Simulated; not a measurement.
# C5H8O2 (SMILES O=C1CCCCO1): HF/6-31G(d) (spherical functions)

What is the vertical ionisation energy of C5H8O2 at HF/6-31G* (spherical functions)? 

Program for the calculation: unnamed code.

25 further runs of the same task are left out: 25 set aside as unsound or not needed. Runs told in other sessions of the task aren't counted.

## Step 1: The system as given

C5H8O2 has 15 atoms, charge 0, and is taken as a singlet. As SMILES, `O=C1CCCCO1`. The coordinates come from a PBE0-D4/def2-TZVP relaxation. This is one conformer, not always the lowest.

Bond lengths: O1–C2 1.198 Å, C2–C3 1.512 Å, C3–C4 1.519 Å, C4–C5 1.515 Å, C5–C6 1.508 Å, C2–O7 1.345 Å, C6–O7 1.430 Å, C3–H8 1.090 Å, C3–H9 1.096 Å, C4–H10 1.092 Å, C4–H11 1.096 Å, C5–H12 1.095 Å, C5–H13 1.093 Å, C6–H14 1.091 Å, C6–H15 1.096 Å. Some angles: O1–C2–C3 122.1°, O1–C2–O7 118.9°, C3–C2–O7 118.9°, C2–C3–C4 115.8°, C3–C4–C5 108.7°, C4–C5–C6 108.9°, C5–C6–O7 113.9°, C2–O7–C6 122.5°, C2–C3–H8 106.7°, C2–C3–H9 104.8°.

## Step 2: A single-point energy at HF/6-31G(d) (spherical functions)

Input file run.yaml:

```yaml
crystal:
  periodic: [false, false, false]
  atoms:
    - {symbol: O, position_ang: [-1.641450, -2.096770, 1.041390]}
    - {symbol: C, position_ang: [-1.018270, -1.171200, 0.606410]}
    - {symbol: C, position_ang: [0.493010, -1.137570, 0.628380]}
    - {symbol: C, position_ang: [1.144100, -0.126960, -0.299830]}
    - {symbol: C, position_ang: [0.390300, 1.183630, -0.196720]}
    - {symbol: C, position_ang: [-1.048600, 0.951500, -0.583230]}
    - {symbol: O, position_ang: [-1.685800, -0.094100, 0.154710]}
    - {symbol: H, position_ang: [0.832150, -2.158440, 0.450330]}
    - {symbol: H, position_ang: [0.752280, -0.908130, 1.668720]}
    - {symbol: H, position_ang: [2.199320, -0.005860, -0.044760]}
    - {symbol: H, position_ang: [1.107950, -0.486440, -1.334150]}
    - {symbol: H, position_ang: [0.445590, 1.573400, 0.825580]}
    - {symbol: H, position_ang: [0.810190, 1.945780, -0.858580]}
    - {symbol: H, position_ang: [-1.664050, 1.835420, -0.411130]}
    - {symbol: H, position_ang: [-1.116730, 0.695750, -1.647110]}
basis:
  gaussian: {orbitals: 6-31G_st_-spherical.json}
hamiltonian: {xc: hf}
accuracy: high
output: {orbitals: {seedname: orbitals}}
```

The basis set 6-31G* is read from a file made from the Basis Set Exchange's data (not shown).

Started as:

```sh
dft run run.yaml --threads 1 --pin off --max-ram 3480MiB --events-out events.jsonl --progress --plain --runs-dir runs
```

Standard output:

```text
Warning: RAYON_NUM_THREADS=1 ignored (pool sized by the plan → 1); use --threads N
Functional definition: HF
  name "HF"
  exchange = exact_x
  correlation = 0
2892 factors; integrals over basis functions are off by at most 3.5e-9 eV
mean field evaluation 1: about -9348.7638 eV, gradient 4.5e1 eV
mean field evaluation 2: about -9348.7695 eV, gradient 4.5e1 eV
mean field evaluation 4: about -9353.3772 eV, gradient 5.4e0 eV
mean field evaluation 8: about -9353.4689 eV, gradient 4.9e-1 eV
mean field evaluation 16: about -9353.4709 eV, gradient 2.9e-8 eV
mean field -9353.47087756 eV, -343.7337147402 hartree, gradient 2.9e-8 eV, S^2 0.000000; 0 other end points of the search recorded, 0 dependent functions left out
reference -9353.47087756 eV, -343.7337147402 hartree; 27, 27 occupied and 87, 87 virtual orbitals, 2892 factors
Total energy: -9353.47087756 eV, -343.7337147402 hartree
```

Wall time 7.8 s (1 thread of Arm Neoverse V1, shared host); peak memory 0.44 GiB.

## Step 3: The doublet cation

Input file in.yaml:

```yaml
crystal:
  periodic: [false, false, false]
  atoms:
    - symbol: O
      position_ang: [-1.641450, -2.096770, 1.041390]
    - symbol: C
      position_ang: [-1.018270, -1.171200, 0.606410]
    - symbol: C
      position_ang: [0.493010, -1.137570, 0.628380]
    - symbol: C
      position_ang: [1.144100, -0.126960, -0.299830]
    - symbol: C
      position_ang: [0.390300, 1.183630, -0.196720]
    - symbol: C
      position_ang: [-1.048600, 0.951500, -0.583230]
    - symbol: O
      position_ang: [-1.685800, -0.094100, 0.154710]
    - symbol: H
      position_ang: [0.832150, -2.158440, 0.450330]
    - symbol: H
      position_ang: [0.752280, -0.908130, 1.668720]
    - symbol: H
      position_ang: [2.199320, -0.005860, -0.044760]
    - symbol: H
      position_ang: [1.107950, -0.486440, -1.334150]
    - symbol: H
      position_ang: [0.445590, 1.573400, 0.825580]
    - symbol: H
      position_ang: [0.810190, 1.945780, -0.858580]
    - symbol: H
      position_ang: [-1.664050, 1.835420, -0.411130]
    - symbol: H
      position_ang: [-1.116730, 0.695750, -1.647110]
basis:
  gaussian:
    orbitals: 6-31G_st_-spherical.json
total_charge: 1
magnetization:
  spin_polarized: true
  initial_magnetization: 1
hamiltonian:
  xc: hf
accuracy: high
output: {orbitals: {seedname: orbitals}}
```

The basis set 6-31G* is read from a file made from the Basis Set Exchange's data (not shown).

Started as:

```sh
dft run in.yaml --threads 1 --pin off --max-ram 3480MiB --events-out events.jsonl --progress --plain --runs-dir runs
```

Standard output:

```text
Warning: RAYON_NUM_THREADS=1 ignored (pool sized by the plan → 1); use --threads N
[... 4 set-up lines as earlier in the session ...]
2893 factors; integrals over basis functions are off by at most 3.5e-9 eV
mean field evaluation 1: about -9336.6765 eV, gradient 3.5e1 eV
mean field evaluation 2: about -9336.6834 eV, gradient 3.5e1 eV
mean field evaluation 4: about -9342.8055 eV, gradient 5.6e0 eV
mean field evaluation 8: about -9344.6839 eV, gradient 2.5e0 eV
mean field evaluation 16: about -9344.8951 eV, gradient 4.1e-3 eV
mean field evaluation 32: about -9343.2307 eV, gradient 5.3e0 eV
mean field evaluation 64: about -9344.8171 eV, gradient 2.1e0 eV
mean field evaluation 96: about -9343.3477 eV, gradient 5.7e0 eV
mean field -9344.89511415 eV, -343.4185612476 hartree, gradient 3.6e-8 eV, S^2 0.763948; 2 other end points of the search recorded, 0 dependent functions left out
reference -9344.89511415 eV, -343.4185612476 hartree; 27, 26 occupied and 87, 88 virtual orbitals, 2893 factors
Total energy: -9344.89511415 eV, -343.4185612476 hartree
```

Wall time 21 s (1 thread of Arm Neoverse V1, shared host); peak memory 0.56 GiB.

## Step 4: Results

At HF/6-31G* (spherical functions):

| quantity | value |
| --- | --- |
| singlet C5H8O2: total energy | -343.73371 Eh |
| singlet C5H8O2: HOMO energy | -11.52 eV |
| singlet C5H8O2: LUMO energy | 4.84 eV |
| singlet C5H8O2: HOMO–LUMO gap | 16.36 eV |
| doublet cation: total energy | -343.41856 Eh |
| doublet cation: HOMO energy (highest over α and β) | -17.93 eV |
| doublet cation: LUMO energy (lowest over α and β) | -5.73 eV |
| doublet cation: ⟨S²⟩ | 0.764 |
| vertical ionisation energy (to the doublet cation) | 8.576 eV |

Removing an electron at fixed nuclei costs 8.58 eV (198 kcal/mol). The negative HOMO energy of the first species, 11.52 eV, lies 2.94 eV above that difference.
